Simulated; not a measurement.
**C2H5I (iodoethane): HSE06/def2-SVP (core potential)**

Aim: the energy change on altering one bond length of C2H5I (iodoethane) at HSE06/def2-SVP (core potential), from 2 runs. 

Program for the calculation: unnamed code.

48 further runs of the same task are left out: 1 that didn't finish, 47 set aside as unsound or not needed.

**1. The system as given**

C2H5I: 8 atoms, total charge 0, spin state singlet. SMILES: `CCI`. The shape is that of a PBE0-D4/def2-TZVP optimisation.

Bond lengths: C1–C2 1.507 Å, C2–I3 2.149 Å, C1–H4 1.095 Å, C1–H5 1.091 Å, C1–H6 1.091 Å, C2–H7 1.088 Å, C2–H8 1.088 Å. Some angles: C1–C2–I3 112.1°, C1–C2–H7 112.7°, C1–C2–H8 112.7°, I3–C2–H7 104.7°, I3–C2–H8 104.7°, C2–C1–H4 109.4°, C2–C1–H5 111.5°, C2–C1–H6 111.5°, H7–C2–H8 109.2°, H4–C1–H5 108.1°.

**2. A single-point energy at HSE06/def2-SVP (core potential)**

Contents of run.yaml:

```yaml
basis:
  gaussian: {orbitals: def2-SVP}
crystal:
  periodic: [false, false, false]
  atoms:
    - symbol: C
      position_ang: [-0.500190, 0.582180, -0.299820]
    - symbol: C
      position_ang: [0.252650, -0.633920, 0.174030]
    - symbol: I
      position_ang: [2.115470, -0.115950, 1.112190]
    - symbol: H
      position_ang: [-1.438760, 0.268350, -0.769010]
    - symbol: H
      position_ang: [0.074520, 1.146430, -1.035610]
    - symbol: H
      position_ang: [-0.741840, 1.250300, 0.527990]
    - symbol: H
      position_ang: [0.528870, -1.300840, -0.639770]
    - symbol: H
      position_ang: [-0.290720, -1.196550, 0.930020]
hamiltonian: {xc: hse06}
accuracy: high
output: {orbitals: {seedname: orbitals}}
```

Run with:

```
$ dft run run.yaml --threads 1 --pin off --max-ram 3480MiB --events-out events.jsonl --progress --plain --runs-dir runs
```

Output:

```text
Warning: RAYON_NUM_THREADS=1 ignored (pool sized by the plan → 1); use --threads N
Functional definition: HSE06
  name "HSE06"
  parameter a = 0.25
  parameter omega = 0.11/bohr
  exchange = pbe_x - a*pbe_x_sr(omega) + a*exact_x_sr(omega)
  correlation = pbe_c
1976 factors; integrals over basis functions are off by at most 3.2e-9 eV
95 factors; integrals over basis functions are off by at most 9.7e-10 eV
mean field evaluation 1: about -10246.8796 eV, gradient 4.6e1 eV
mean field evaluation 2: about -10241.0867 eV, gradient 6.3e1 eV
mean field evaluation 4: about -10252.2796 eV, gradient 3.1e0 eV
mean field evaluation 8: about -10252.4666 eV, gradient 1.3e-1 eV
mean field evaluation 16: about -10252.4667 eV, gradient 9.0e-6 eV
mean field -10252.46671207 eV, -376.7712022969 hartree, gradient 1.5e-8 eV, S^2 0.000000; 0 other end points of the search recorded, 0 dependent functions left out
reference -10252.46671473 eV, -376.7712023948 hartree; 21, 21 occupied and 58, 58 virtual orbitals, 1976 factors
Total energy: -10252.46671473 eV, -376.7712023948 hartree
```

Wall time 7.8 s (1 thread of Arm Neoverse V1, shared host); peak memory 0.27 GiB.

**3. The distorted shape at the same level**

Contents of in.yaml:

```yaml
crystal:
  periodic: [false, false, false]
  atoms:
    - {symbol: C, position_ang: [-0.583065, 0.782278, -0.055654]}
    - {symbol: C, position_ang: [0.169775, -0.433822, 0.418196]}
    - {symbol: I, position_ang: [2.032595, 0.084148, 1.356356]}
    - {symbol: H, position_ang: [-1.521635, 0.468448, -0.524844]}
    - {symbol: H, position_ang: [-0.008355, 1.346528, -0.791444]}
    - {symbol: H, position_ang: [-0.824715, 1.450398, 0.772156]}
    - {symbol: H, position_ang: [0.528870, -1.300840, -0.639770]}
    - {symbol: H, position_ang: [-0.373595, -0.996452, 1.174186]}
basis:
  gaussian: {orbitals: def2-SVP}
output: {orbitals: {seedname: orbitals}}
accuracy: high
hamiltonian: {xc: {name: HSE06}}
```

Run with:

```
$ dft run in.yaml --threads 1 --pin off --max-ram 3480MiB --events-out events.jsonl --progress --plain --runs-dir runs
```

Output (excerpt; [...] marks lines left out):

```text
Warning: RAYON_NUM_THREADS=1 ignored (pool sized by the plan → 1); use --threads N
[... 6 set-up lines as earlier in the session ...]
1983 factors; integrals over basis functions are off by at most 3.2e-9 eV
96 factors; integrals over basis functions are off by at most 1.0e-9 eV
mean field evaluation 1: about -10246.2518 eV, gradient 4.4e1 eV
mean field evaluation 2: about -10239.8731 eV, gradient 6.3e1 eV
mean field evaluation 4: about -10251.3110 eV, gradient 3.0e0 eV
mean field evaluation 8: about -10251.4839 eV, gradient 1.3e-1 eV
mean field evaluation 16: about -10251.4839 eV, gradient 1.7e-5 eV
mean field -10251.48392163 eV, -376.7350854144 hartree, gradient 3.2e-8 eV, S^2 0.000000; 0 other end points of the search recorded, 0 dependent functions left out
reference -10251.48392442 eV, -376.7350855171 hartree; 21, 21 occupied and 58, 58 virtual orbitals, 1983 factors
Total energy: -10251.48392442 eV, -376.7350855171 hartree
```

Wall time 8.1 s (1 thread of Arm Neoverse V1, shared host); peak memory 0.27 GiB.

**4. Results**

At HSE06/def2-SVP (core potential):

| quantity | value |
| --- | --- |
| first shape: total energy | -376.77120 Eh |
| first shape: HOMO energy | -6.72 eV |
| first shape: LUMO energy | -0.90 eV |
| first shape: HOMO–LUMO gap | 5.82 eV |
| distorted shape: total energy | -376.73509 Eh |
| distorted shape: HOMO energy | -6.68 eV |
| distorted shape: LUMO energy | -1.01 eV |
| distorted shape: HOMO–LUMO gap | 5.66 eV |
| energy change with the C2–H7 bond stretched from 1.088 to 1.414 Å | 0.983 eV |

**Reading.** With the C2–H7 bond stretched from 1.088 to 1.414 Å the energy rises by 0.98 eV (22.7 kcal/mol). The first shape isn't relaxed at this level, so the change isn't measured from a minimum.
